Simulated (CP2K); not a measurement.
# CH5AlOS (SMILES OC[S][AlH2]) at GFN1-xTB

Aim: the vertical ionisation energy of CH5AlOS at GFN1-xTB, from 2 runs. 

The results are computed with CP2K 2026.2.

### Step 1. The molecule

CH5AlOS: 9 atoms, total charge 0, spin state singlet. As SMILES, `OC[S][AlH2]`. Geometry: a rough force-field guess. This is one conformer, not always the lowest.

Bond lengths: O1–C2 1.373 Å, C2–S3 1.798 Å, S3–Al4 2.199 Å, O1–H5 1.055 Å, C2–H6 1.122 Å, C2–H7 1.133 Å, Al4–H8 1.616 Å, Al4–H9 1.653 Å. Some angles: O1–C2–S3 106.7°, C2–S3–Al4 98.1°, O1–C2–H6 113.0°, O1–C2–H7 110.7°, S3–C2–H6 110.7°, S3–C2–H7 107.8°, C2–O1–H5 104.8°, S3–Al4–H8 119.4°, S3–Al4–H9 123.0°, H6–C2–H7 107.9°.

### Step 2. The energy at GFN1-xTB

Contents of gas.inp:

```
&GLOBAL
   PROJECT gas
   RUN_TYPE ENERGY
   PRINT_LEVEL MEDIUM
&END GLOBAL
&FORCE_EVAL
   METHOD QS
   &DFT
      &QS
         METHOD XTB
         EPS_DEFAULT 1.0E-10
         &XTB
            GFN_TYPE TBLITE
            &TBLITE
               METHOD GFN1
            &END TBLITE
            CHECK_ATOMIC_CHARGES F
         &END XTB
      &END QS
      &POISSON
         PERIODIC NONE
         POISSON_SOLVER ANALYTIC
      &END POISSON
      &SCF
         SCF_GUESS ATOMIC
         EPS_SCF 1.0E-06
         MAX_SCF 150
         ADDED_MOS 8
         &DIAGONALIZATION
            ALGORITHM STANDARD
         &END DIAGONALIZATION
         &MIXING
            METHOD DIRECT_P_MIXING
            ALPHA 0.4
         &END MIXING
         &SMEAR ON
            METHOD FERMI_DIRAC
            ELECTRONIC_TEMPERATURE [K] 300
         &END SMEAR
      &END SCF
      &PRINT
         &MOMENTS
            PERIODIC F
            REFERENCE COM
            MAX_MOMENT 1
         &END MOMENTS
         &MO ON
            ENERGIES T
            OCCUPATION_NUMBERS T
            NDIGITS 6
            &EACH
               QS_SCF 0
            &END EACH
            ADD_LAST NUMERIC
         &END MO
         &HIRSHFELD OFF
         &END HIRSHFELD
      &END PRINT
   &END DFT
   &SUBSYS
      &CELL
         ABC 12.7 13.8 14.9
         PERIODIC NONE
      &END CELL
      &COORD
         UNIT bohr
         O     -0.5973424     0.4251884    -2.9218945
         C      1.0767659     1.4613252    -1.2317235
         S      2.6524196    -1.1310011     0.2991436
         Al    -0.5181629    -2.4379357     2.6475063
         H     -1.5178280     1.9893147    -3.7486497
         H      0.1424853     2.7172372     0.1972874
         H      2.5611458     2.6182155    -2.2519866
         H     -2.4936826    -4.4669346     1.5025212
         H     -1.1385600    -1.2629040     5.4752925
      &END COORD
      &TOPOLOGY
         &CENTER_COORDINATES
         &END CENTER_COORDINATES
      &END TOPOLOGY
   &END SUBSYS
&END FORCE_EVAL
```

On the command line:

```sh
OMP_NUM_THREADS=1 cp2k.psmp -i gas.inp -o gas.out
```

Log:

```text
CP2K| version string:                                       CP2K version 2026.2
[...]
 GLOBAL| Method name                                                        CP2K
[...]
 GLOBAL| Run type                                                         ENERGY
[...]
                             - Atoms:                                          9
[...]
                             - Spherical basis functions:                     36
[...]
 Number of electrons:                                                         24
[...]
  *** SCF run converged in    11 steps ***
[...]
  Fermi energy:                                                -0.26008434901095
[...]
 TB_DIPOLE| Moment [Debye]         -0.18259110       2.50222938      -0.44194322
 TB_DIPOLE| Derivative [a.u.]       0.00000000       0.00000000       0.00000000
[...]
 ENERGY| Total FORCE_EVAL ( QS ) energy [hartree]            -14.502402874514889
[...]
```

Wall time 0.46 s (1 thread of Arm Neoverse N1, shared host); peak memory 0.14 GiB.

### Step 3. The doublet cation at the same level

Contents of qs.inp:

```
&FORCE_EVAL
    METHOD Quickstep
    &DFT
        CHARGE 1
        MULTIPLICITY 2
        UKS T
        &QS
            METHOD XTB
            EPS_DEFAULT 1.0E-10
            &XTB
                GFN_TYPE TBLITE
                &TBLITE
                    METHOD GFN1
                &END
                CHECK_ATOMIC_CHARGES F
            &END
        &END
        ! cluster boundary conditions
        &POISSON
            PERIODIC NONE
            POISSON_SOLVER ANALYTIC
        &END
        ! SCF settings
        &SCF
            SCF_GUESS ATOMIC
            EPS_SCF 1.0E-06
            MAX_SCF 150
            ADDED_MOS 2
            &DIAGONALIZATION
                ALGORITHM STANDARD
            &END
            &MIXING
                METHOD DIRECT_P_MIXING
                ALPHA 0.4
            &END
        &END
        ! extra output
        &PRINT
            &MOMENTS
                PERIODIC F
                REFERENCE COM
                MAX_MOMENT 1
            &END
            &MO ON
                ENERGIES T
                OCCUPATION_NUMBERS T
                NDIGITS 6
                &EACH
                    QS_SCF 0
                &END
                ADD_LAST NUMERIC
            &END
            &HIRSHFELD OFF
            &END
        &END
    &END
    ! structure
    &SUBSYS
        &CELL
            ABC [angstrom] 12.7 13.8 14.9
            PERIODIC NONE
        &END
        &COORD
            UNIT bohr
            O     -0.5973424     0.4251884    -2.9218945
            C      1.0767659     1.4613252    -1.2317235
            S      2.6524196    -1.1310011     0.2991436
            Al    -0.5181629    -2.4379357     2.6475063
            H     -1.5178280     1.9893147    -3.7486497
            H      0.1424853     2.7172372     0.1972874
            H      2.5611458     2.6182155    -2.2519866
            H     -2.4936826    -4.4669346     1.5025212
            H     -1.1385600    -1.2629040     5.4752925
        &END
        &TOPOLOGY
            &CENTER_COORDINATES
            &END
        &END
    &END
&END

&GLOBAL
    PROJECT qs
    RUN_TYPE ENERGY
    PRINT_LEVEL MEDIUM
&END
```

On the command line:

```sh
OMP_NUM_THREADS=1 cp2k.psmp -i qs.inp > qs.out 2>&1
```

Log:

```text
CP2K| version string:                                       CP2K version 2026.2
[...]
 GLOBAL| Method name                                                        CP2K
[...]
 GLOBAL| Run type                                                         ENERGY
[...]
                             - Atoms:                                          9
[...]
                             - Spherical basis functions:                     36
[...]
 Number of electrons:                                                         12
[...]
  *** SCF run converged in    21 steps ***
[...]
  Fermi energy:                                                -0.63730017053947
[...]
 TB_DIPOLE| Moment [Debye]         -2.19301482       1.49355808       2.55955567
 TB_DIPOLE| Derivative [a.u.]       0.00000000       0.00000000       0.00000000
[...]
 ENERGY| Total FORCE_EVAL ( QS ) energy [hartree]            -13.979007429813477
[...]
```

It took 0.51 s on 1 thread of Arm Neoverse N1, shared host; peak memory 0.14 GiB.

### Step 4. What came out

Level: GFN1-xTB.

```
                                                  quantity         value
                             singlet CH5AlOS: total energy  -14.50240 Eh
singlet CH5AlOS: dipole moment (from atomic charges alone)        2.55 D
                              singlet CH5AlOS: HOMO energy     -11.08 eV
                              singlet CH5AlOS: LUMO energy      -6.18 eV
                            singlet CH5AlOS: HOMO–LUMO gap       4.90 eV
                              doublet cation: total energy  -13.97901 Eh
        doublet cation: HOMO energy (highest over α and β)     -17.41 eV
         doublet cation: LUMO energy (lowest over α and β)     -17.28 eV
        vertical ionisation energy (to the doublet cation)     14.242 eV
```

The vertical ionisation energy comes to 14.24 eV (1374 kJ/mol). No empirical shift is applied, and without it xTB methods put this difference several eV too high. The dipole (singlet CH5AlOS) comes from point charges on the atoms alone, without atomic dipoles, so it is partial.
